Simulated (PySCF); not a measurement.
# pyrazinecarbonitrile (C5H3N3): runs on many settings, part 2 of 2

PySCF 2.14.0. Atoms count from 0.

**5. Shielding tensors: WP04/pcSseg-1 in methanol**

Job settings and geometry (Å):

```
{"job": {"kind": "nmr", "xc": "WP04", "basis": "pcSseg-1", "solvent": "methanol", "pop": true, "grid": 3}, "charge": 0, "multiplicity": 1}
N      3.433190     0.702748    -0.173069
C      2.302967     0.523981    -0.129326
C      0.914600     0.234376    -0.058936
C      0.483243    -1.067700     0.226619
N     -0.801620    -1.360146     0.296269
C     -1.665930    -0.379096     0.087793
C     -1.238760     0.916089    -0.193630
N      0.042245     1.220800    -0.266478
H      1.180160    -1.875696     0.399633
H     -2.712777    -0.640520     0.148801
H     -1.931893     1.727835    -0.363638
```

With the program's defaults for keys left out, this is: GIAO WP04/pcSseg-1 NMR shielding, non-relativistic, IEF-PCM methanol.

Log:

```text
coarse grid: 10480 points
cycle   1  E = -364.4195985867  dE =  1.438e+00  |g| = 6.794e-01  |ddm| = 3.474e+00
cycle   2  E = -364.1142944344  dE =  3.053e-01  |g| = 1.348e+00  |ddm| = 1.746e+00
cycle   3  E = -364.5043902076  dE = -3.901e-01  |g| = 2.431e-01  |ddm| = 1.234e+00
cycle   4  E = -364.5166449032  dE = -1.225e-02  |g| = 9.337e-02  |ddm| = 2.160e-01
cycle   5  E = -364.5183502912  dE = -1.705e-03  |g| = 2.417e-02  |ddm| = 7.149e-02
cycle   6  E = -364.5184756727  dE = -1.254e-04  |g| = 4.449e-03  |ddm| = 2.104e-02
cycle   7  E = -364.5184780848  dE = -2.412e-06  |g| = 2.864e-03  |ddm| = 5.237e-03
final grid: 141720 points
cycle   8  E = -364.5847551538  dE = -3.961e-05  |g| = 8.424e-03  |ddm| = 3.584e-02
cycle   9  E = -364.5847203145  dE =  3.484e-05  |g| = 1.489e-02  |ddm| = 1.824e-02
cycle  10  E = -364.5847712321  dE = -5.092e-05  |g| = 2.047e-03  |ddm| = 1.214e-02
cycle  11  E = -364.5847721742  dE = -9.421e-07  |g| = 4.469e-04  |ddm| = 1.789e-03
cycle  12  E = -364.5847722094  dE = -3.518e-08  |g| = 2.141e-04  |ddm| = 4.333e-04
cycle  13  E = -364.5847722178  dE = -8.400e-09  |g| = 9.050e-05  |ddm| = 1.949e-04
cycle  14  E = -364.5847722193  dE = -1.474e-09  |g| = 3.889e-05  |ddm| = 8.585e-05
cycle  15  E = -364.5847722196  dE = -3.110e-10  |g| = 7.067e-06  |ddm| = 2.741e-05
converged SCF energy = -364.5847722196

GIAO shielding tensors (ppm)
atom      isotropic    diamagn.    paramagn.     s11        s22        s33       span
  0 N      -39.463     341.729    -381.193   -187.428   -173.741    242.778    430.206
  1 C       54.736     261.149    -206.413    -64.052    -55.485    283.744    347.796
  2 C       40.282     255.722    -215.440    -74.286     62.389    132.744    207.030
  3 C       14.677     251.012    -236.335    -96.685      3.788    136.929    233.613
  4 N     -110.856     328.769    -439.625   -425.727   -204.616    297.774    723.501
  5 C       21.078     253.283    -232.206    -83.380      4.232    142.381    225.762
  6 C       23.599     252.837    -229.238    -82.399      9.612    143.583    225.983
  7 N     -119.574     329.133    -448.707   -453.506   -198.707    293.490    746.996
  8 H       22.732      30.028      -7.295     19.336     21.216     27.644      8.308
  9 H       22.986      28.990      -6.004     19.921     22.618     26.418      6.497
 10 H       23.029      29.422      -6.393     19.749     22.919     26.420      6.670
```

Run time: 9.6 s. Hardware: 1 thread of AMD EPYC 9R45, shared host; peak memory 0.78 GiB.

Shifts follow as δ = σ(reference) − σ, with reference shieldings (ppm) from runs at the same level and on the same kind of geometry: 1H TMS 31.98, 13C TMS 175.9. The references are single molecules in the same continuum.

```
atoms                                          environment  σ (ppm)  δ (ppm)
   C3                  aromatic CH next to a ring nitrogen     14.7    161.3
   C5                  aromatic CH next to a ring nitrogen     21.1    154.9
   C6                  aromatic CH next to a ring nitrogen     23.6    152.3
   C2  substituted aromatic carbon next to a ring nitrogen     40.3    135.6
   C1                                       nitrile carbon     54.7    121.2
   H8   hydrogen on an aromatic CH next to a ring nitrogen    22.73     9.24
   H9   hydrogen on an aromatic CH next to a ring nitrogen    22.99     8.99
  H10   hydrogen on an aromatic CH next to a ring nitrogen    23.03     8.95
   N7                          pyridine-type ring nitrogen   -119.6        –
   N4                          pyridine-type ring nitrogen   -110.9        –
   N0                                     nitrile nitrogen    -39.5        –
```

The run also stored atomic charges by several schemes (e):

```
atoms  Mulliken    IAO  Hirshfeld  ESP fit
   N0     -0.34  -0.30      -0.25    -0.44
   C1      0.21   0.20       0.10     0.17
   C2      0.08   0.07       0.08     0.47
   C3      0.30   0.01       0.06     0.16
   N4     -0.43  -0.29      -0.16    -0.54
   C5      0.18   0.00       0.06     0.29
   C6      0.16  -0.01       0.05     0.10
   N7     -0.43  -0.27      -0.16    -0.51
```

Mayer bond orders: N0–C1 2.96, C1–C2 1.01, C2–C3 1.31, C3–N4 1.45, N4–C5 1.43, C5–C6 1.34, C6–N7 1.48, N7–C2 1.41.

Ring of atoms C2, C3, N4, C5, C6, N7: NICS(0) -6.5, NICS(1) -10.8, NICS(1)zz -26.8 ppm (means of both faces).

**6. Ultraviolet spectrum: HSE06/def2-SVPD**

The job, as its differences from that of step 5:

```diff
@@ -1,2 +1,2 @@
-{"job": {"kind": "nmr", "xc": "WP04", "basis": "pcSseg-1", "solvent": "methanol", "pop": true, "grid": 3}, "charge": 0, "multiplicity": 1}
+{"job": {"kind": "uv", "xc": "HSE06", "basis": "def2-SVPD", "nstates": 1, "ntriplets": 2, "tda": false}, "charge": 0, "multiplicity": 1}
 N      3.433190     0.702748    -0.173069
```

With the program's defaults for keys left out, this is: TDDFT HSE06/def2-SVPD, vertical, gas phase, core orbitals frozen in the response.

Log:

```text
coarse grid: 10480 points
cycle   1  E = -355.8326240159  dE =  1.488e+00  |g| = 4.246e-01  |ddm| = 7.776e+00
cycle   2  E = -355.6497002429  dE =  1.829e-01  |g| = 9.925e-01  |ddm| = 2.709e+00
cycle   3  E = -355.8757583041  dE = -2.261e-01  |g| = 1.035e-01  |ddm| = 1.593e+00
cycle   4  E = -355.8771916706  dE = -1.433e-03  |g| = 6.927e-02  |ddm| = 7.034e-01
cycle   5  E = -355.8782243891  dE = -1.033e-03  |g| = 1.288e-02  |ddm| = 2.270e-01
cycle   6  E = -355.8782536931  dE = -2.930e-05  |g| = 6.506e-03  |ddm| = 4.466e-02
cycle   7  E = -355.8782638469  dE = -1.015e-05  |g| = 1.702e-03  |ddm| = 2.283e-02
cycle   8  E = -355.8782645870  dE = -7.402e-07  |g| = 3.219e-04  |ddm| = 6.150e-03
final grid: 105136 points
cycle   9  E = -355.9245140760  dE = -2.574e-05  |g| = 4.273e-03  |ddm| = 1.172e-01
cycle  10  E = -355.9245071313  dE =  6.945e-06  |g| = 7.118e-03  |ddm| = 4.304e-02
cycle  11  E = -355.9245177354  dE = -1.060e-05  |g| = 1.514e-03  |ddm| = 2.425e-02
cycle  12  E = -355.9245182549  dE = -5.194e-07  |g| = 5.062e-04  |ddm| = 3.309e-03
cycle  13  E = -355.9245183268  dE = -7.196e-08  |g| = 1.311e-04  |ddm| = 1.248e-03
cycle  14  E = -355.9245183137  dE =  1.306e-08  |g| = 4.286e-05  |ddm| = 4.664e-04
cycle  15  E = -355.9245183141  dE = -3.816e-10  |g| = 2.084e-05  |ddm| = 1.786e-04
converged SCF energy = -355.9245183141

Static polarisability (au): isotropic 73.735, principal 41.729 69.555 109.920

Singlet excitations
state   eV       nm        f      main configurations
  1   3.8008    326.2   0.00244   H->L 0.99

Triplet excitations (Tamm-Dancoff, eV): 3.1657 3.7209
```

Run time: 17 s. Hardware: 1 thread of AMD EPYC 9R45, shared host; peak memory 0.93 GiB.

The orbitals next to the gap, with their largest atomic shares:

```
orbital     eV                      atoms
 HOMO−3  -9.84  N7 28 %, N4 17 %, C6 14 %
 HOMO−2  -9.29   N7 41 %, N4 32 %, C6 5 %
 HOMO−1  -8.22  C5 17 %, C2 16 %, C3 15 %
   HOMO  -7.68   N4 32 %, N7 25 %, C3 9 %
   LUMO  -2.97  N7 22 %, C5 17 %, N4 16 %
 LUMO+1  -2.32  C3 26 %, C6 20 %, N4 14 %
 LUMO+2   0.05  N0 34 %, C1 33 %, C2 10 %
```

With each of the 1 states as a Gaussian band of 0.4 eV half-width at 1/e, the curve within the window shown has maxima at 326 nm (ε 99) L/(mol cm). Beyond the last state computed it falls off for lack of states. The curve at chosen wavelengths:

(nm, ε (L/mol/cm)): (302, 56), (305, 65), (309, 76), (312, 83), (316, 90), (319, 95), (322, 98), (326, 99), (329, 98), (333, 95), (336, 91), (339, 86), (343, 79), (346, 73), (350, 64), (353, 58), (356, 52), (360, 44), (363, 38), (367, 32), (370, 27), (373, 23), (377, 19), (380, 16), (384, 13), (387, 10)

Further results of this job:

```
           property  computed
  dipole moment (D)      4.13
polarisability (Å³)     10.93
 HOMO–LUMO gap (eV)      4.72
      −ε(HOMO) (eV)      7.68
```

**7. What came out**

What follows sums up all 2 parts.

```
                                        quantity                                            value
 largest coupling of the table (HCTH407/IGLO-II)                          1J(C,H) C3–H8, 165.3 Hz
13C shifts against TMS (WP04/pcSseg-1, methanol)            161.3, 154.9, 152.3, 135.6, 121.2 ppm
 1H shifts against TMS (WP04/pcSseg-1, methanol)                             9.24, 8.99, 8.95 ppm
       shieldings of N (WP04/pcSseg-1, methanol)               N7 -119.6, N4 -110.9, N0 -39.5 ppm
                lowest singlet (HSE06/def2-SVPD)                      3.80 eV (326 nm), f = 0.002
                                  lowest triplet                                          3.17 eV
                   property runs in this session  5, of which 1 failed and 1 gave unsound results
```

In words: Single values in the summary come from the first sound run of each kind (HCTH407/IGLO-II; WP04/pcSseg-1; HSE06/def2-SVPD), which need not be the best level. Of the pairs tabulated at HCTH407/IGLO-II, C3–H8 couples most strongly (165.3 Hz; Fermi contact 165.0 Hz). NICS(1)zz of -27 ppm above the planar ring from C2 marks a diatropic (aromatic) ring current. The first singlet state (HOMO→LUMO 0.99) lies at 3.80 eV and is weak. The lowest triplet lies 0.64 eV below the lowest singlet (triplets in Tamm-Dancoff, singlets in full TDDFT).
